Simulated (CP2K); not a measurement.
# MoO3 (molybdenum trioxide) at Pade/SZV-MOLOPT-SR-GTH (core potential)

Aim: the vertical singlet–triplet gap of MoO3 (molybdenum trioxide) at Pade/SZV-MOLOPT-SR-GTH (core potential), from 2 runs. 

The results are computed with CP2K 2026.2.

2 further runs of the same task are left out: 2 set aside as unsound or not needed.

**1. The structure to begin with**

MoO3 has 4 atoms, charge 0, and is taken as a singlet. As SMILES, `[O]=[Mo](=[O])=[O]`. The coordinates come from a PBE0-D4/def2-TZVP relaxation.

Bond lengths: O1–Mo2 1.692 Å, Mo2–O3 1.692 Å, Mo2–O4 1.692 Å. Angles: O1–Mo2–O3 110.3°, O1–Mo2–O4 110.3°, O3–Mo2–O4 110.3°.

**2. A single-point energy at Pade/SZV-MOLOPT-SR-GTH (core potential)**

Input file qs.inp:

```
&GLOBAL
  PROJECT qs
  RUN_TYPE ENERGY
  PRINT_LEVEL MEDIUM
&END GLOBAL

&FORCE_EVAL
  METHOD QUICKSTEP
  &DFT
    BASIS_SET_FILE_NAME BASIS_MOLOPT
    POTENTIAL_FILE_NAME GTH_POTENTIALS
    &QS
      METHOD GPW
      EPS_DEFAULT 1.0E-10
    &END QS
    # plane-wave cutoff in Ry
    &MGRID
      CUTOFF 400
      REL_CUTOFF 50
      NGRIDS 4
    &END MGRID
    # no periodic images
    &POISSON
      PERIODIC NONE
      POISSON_SOLVER MULTIPOLE
    &END POISSON
    &SCF
      SCF_GUESS ATOMIC
      EPS_SCF 1.0E-06
      MAX_SCF 40
      &OT
        MINIMIZER CG
        PRECONDITIONER FULL_ALL
      &END OT
      &OUTER_SCF
        EPS_SCF 1.0E-06
        MAX_SCF 5
      &END OUTER_SCF
    &END SCF
    # functional
    &XC
      &XC_FUNCTIONAL PADE
      &END XC_FUNCTIONAL
    &END XC
    # extra output
    &PRINT
      &MOMENTS
        PERIODIC F
        REFERENCE COM
        MAX_MOMENT 1
      &END MOMENTS
      &MO_CUBES
        NLUMO 5
        NHOMO -1
        WRITE_CUBE F
      &END MO_CUBES
      &HIRSHFELD OFF
      &END HIRSHFELD
    &END PRINT
  &END DFT
  # structure
  &SUBSYS
    # box in angstrom
    &CELL
      ABC 9.5 8.6 9.4
      PERIODIC NONE
    &END CELL
    &COORD
      UNIT bohr
      O     -1.8292549    -0.2830810     2.3857792
      Mo    -0.2609712    -0.6358928    -0.3785121
      O      2.8478173    -1.1481976     0.1678077
      O     -0.6523335     1.9532209    -2.2136252
    &END COORD
    &TOPOLOGY
      &CENTER_COORDINATES
      &END CENTER_COORDINATES
    &END TOPOLOGY
    &KIND O
      BASIS_SET SZV-MOLOPT-SR-GTH-q6
      POTENTIAL GTH-PADE-q6
    &END KIND
    &KIND Mo
      BASIS_SET SZV-MOLOPT-SR-GTH-q14
      POTENTIAL GTH-PADE-q14
    &END KIND
  &END SUBSYS
&END FORCE_EVAL
```

On the command line:

```
$ OMP_NUM_THREADS=1 cp2k.psmp -i qs.inp -o qs.out
```

Standard output:

```text
CP2K| version string:                                       CP2K version 2026.2
[...]
 GLOBAL| Method name                                                        CP2K
[...]
 GLOBAL| Run type                                                         ENERGY
[...]
 DFT| Spin restricted Kohn-Sham (RKS) calculation                            RKS
 DFT| Multiplicity                                                             1
[...]
 DFT| Charge                                                                   0
[...]
 FUNCTIONAL| PADE:
 QS| Method:                                                                 GPW
[...]
 QS| Density cutoff [a.u.]:                                                200.0
[...]
 QS| Relative density cutoff [a.u.]:                                        25.0
[...]
                             - Atoms:                                          4
[...]
                             - Spherical basis functions:                     22
[...]
 Number of electrons:                                                         32
[...]
     1 OT CG       0.15E+00    0.2     0.39329179      -112.7986164441 -1.13E+02
[...]
     7 OT CG       0.40E-01    0.3     0.00000027      -115.9314472989 -1.40E-11
  *** SCF run converged in     7 steps ***
[...]
  Overlap energy of the core charge distribution:               0.00000000915378
  Self energy of the core charge distribution:               -251.61857018145867
  Core Hamiltonian energy:                                     65.01465190399867
  Hartree energy:                                              88.70337580366083
  Exchange-correlation energy:                                -18.03090483421933
  Total energy:                                              -115.93144729886473
[...]
                     Mulliken Population Analysis
 #  Atom  Element  Kind  Atomic population                           Net charge
       1     O        1          6.426010                             -0.426010
       2     Mo       2         12.722413                              1.277587
       3     O        1          6.425754                             -0.425754
       4     O        1          6.425824                             -0.425824
 # Total charge                             32.000000                 -0.000000
[...]
  Dipole moment [Debye]
    X= -0.1786870E+01 Y= -0.3778090E+01 Z= -0.2298645E+01  Total=      4.7697626
[...]
 HOMO - LUMO gap [eV] :    2.098559
 ENERGY| Total FORCE_EVAL ( QS ) energy [hartree]           -115.931447298864725
[...]
```

Wall time 21 s (1 thread of Arm Neoverse V2, shared host); peak memory 0.62 GiB.

**3. The triplet**

Input file molecule.xyz:

```xyz
4

O     -0.968000    -0.149800     1.262500
Mo    -0.138100    -0.336500    -0.200300
O      1.507000    -0.607600     0.088800
O     -0.345200     1.033600    -1.171400
```

Input file job.inp:

```
&FORCE_EVAL
   METHOD QS
   &DFT
      BASIS_SET_FILE_NAME BASIS_MOLOPT
      POTENTIAL_FILE_NAME GTH_POTENTIALS
      MULTIPLICITY 3
      UKS T
      # Quickstep
      &QS
         METHOD GPW
         EPS_DEFAULT 1.0E-10
      &END QS
      &MGRID
         CUTOFF 400
         REL_CUTOFF 50
         NGRIDS 4
      &END MGRID
      &POISSON
         PERIODIC NONE
         POISSON_SOLVER MULTIPOLE
      &END POISSON
      &SCF
         SCF_GUESS ATOMIC
         EPS_SCF 1.0E-06
         MAX_SCF 30
         &OT
            MINIMIZER CG
            PRECONDITIONER FULL_ALL
         &END OT
         &OUTER_SCF
            EPS_SCF 1.0E-06
            MAX_SCF 10
         &END OUTER_SCF
      &END SCF
      # functional
      &XC
         &XC_FUNCTIONAL PADE
         &END XC_FUNCTIONAL
      &END XC
      &PRINT
         &MOMENTS
            PERIODIC F
            REFERENCE COM
            MAX_MOMENT 1
         &END MOMENTS
         &MO_CUBES
            NLUMO 1
            NHOMO -1
            WRITE_CUBE F
         &END MO_CUBES
         &HIRSHFELD OFF
         &END HIRSHFELD
      &END PRINT
   &END DFT
   # atoms, cell and kinds
   &SUBSYS
      &CELL
         ABC 9.5 8.6 9.4
         PERIODIC NONE
      &END CELL
      &TOPOLOGY
         COORD_FILE_NAME molecule.xyz
         COORD_FILE_FORMAT XYZ
         &CENTER_COORDINATES
         &END CENTER_COORDINATES
      &END TOPOLOGY
      &KIND O
         BASIS_SET SZV-MOLOPT-SR-GTH-q6
         POTENTIAL GTH-PADE-q6
      &END KIND
      &KIND Mo
         BASIS_SET SZV-MOLOPT-SR-GTH-q14
         POTENTIAL GTH-PADE-q14
      &END KIND
   &END SUBSYS
&END FORCE_EVAL

&GLOBAL
   PROJECT_NAME job
   RUN_TYPE ENERGY
   PRINT_LEVEL MEDIUM
&END GLOBAL
```

On the command line:

```
$ OMP_NUM_THREADS=1 cp2k.psmp -i job.inp > job.out 2>&1
```

Standard output:

```text
CP2K| version string:                                       CP2K version 2026.2
[...]
 GLOBAL| Method name                                                        CP2K
[...]
 GLOBAL| Run type                                                         ENERGY
[...]
 DFT| Spin unrestricted (spin-polarized) Kohn-Sham calculation               UKS
 DFT| Multiplicity                                                             3
[...]
 DFT| Charge                                                                   0
[...]
 FUNCTIONAL| PADE:
 QS| Method:                                                                 GPW
[...]
 QS| Density cutoff [a.u.]:                                                200.0
[...]
 QS| Relative density cutoff [a.u.]:                                        25.0
[...]
                             - Atoms:                                          4
[...]
                             - Spherical basis functions:                     22
[...]
 Number of electrons:                                                         17
[...]
     1 OT CG       0.15E+00    0.4     0.19576425      -112.5286766399 -1.13E+02
[...]
    16 OT CG       0.10E+00    0.6     0.00000068      -115.8489707345 -2.77E-10
  *** SCF run converged in    16 steps ***
[...]
  Overlap energy of the core charge distribution:               0.00000000915378
  Self energy of the core charge distribution:               -251.61857018145867
  Core Hamiltonian energy:                                     64.88194655378138
  Hartree energy:                                              88.85203628991844
  Exchange-correlation energy:                                -17.96438340589014
  Total energy:                                              -115.84897073449520
[...]
                     Mulliken Population Analysis
 #  Atom  Element  Kind  Atomic population (alpha,beta) Net charge  Spin moment
       1     O        1         3.412410     2.962438    -0.374848     0.449973
       2     Mo       2         6.761249     6.115283     1.123468     0.645967
       3     O        1         3.412835     2.961941    -0.374776     0.450893
       4     O        1         3.413506     2.960338    -0.373844     0.453168
 # Total charge and spin       17.000000    15.000000    -0.000000     2.000000
[...]
  Dipole moment [Debye]
    X= -0.1293158E+01 Y= -0.2723160E+01 Z= -0.1666528E+01  Total=      3.4445863
[...]
 HOMO - LUMO gap [eV] :    0.129613
 ENERGY| Total FORCE_EVAL ( QS ) energy [hartree]           -115.848970734495197
[...]
```

Run time: 42 s. Hardware: 1 thread of Arm Neoverse V2, shared host; peak memory 0.68 GiB.

**4. Outcome**

Level: Pade/SZV-MOLOPT-SR-GTH (core potential).

| quantity | value |
| --- | --- |
| singlet: total energy | -115.93145 Eh |
| singlet: dipole moment | 4.77 D |
| singlet: HOMO energy | -6.78 eV |
| singlet: LUMO energy | -4.69 eV |
| singlet: HOMO–LUMO gap | 2.10 eV |
| triplet: total energy | -115.84897 Eh |
| triplet: dipole moment | 3.44 D |
| triplet: HOMO energy (highest over α and β) | -4.92 eV |
| triplet: ⟨S²⟩ | 2.005 |
| vertical energy of the triplet above the singlet | 2.244 eV |

In words: At this shape the triplet lies 2.24 eV (217 kJ/mol) above the singlet. In a minimal basis such a difference can be off by several eV, whatever the method.
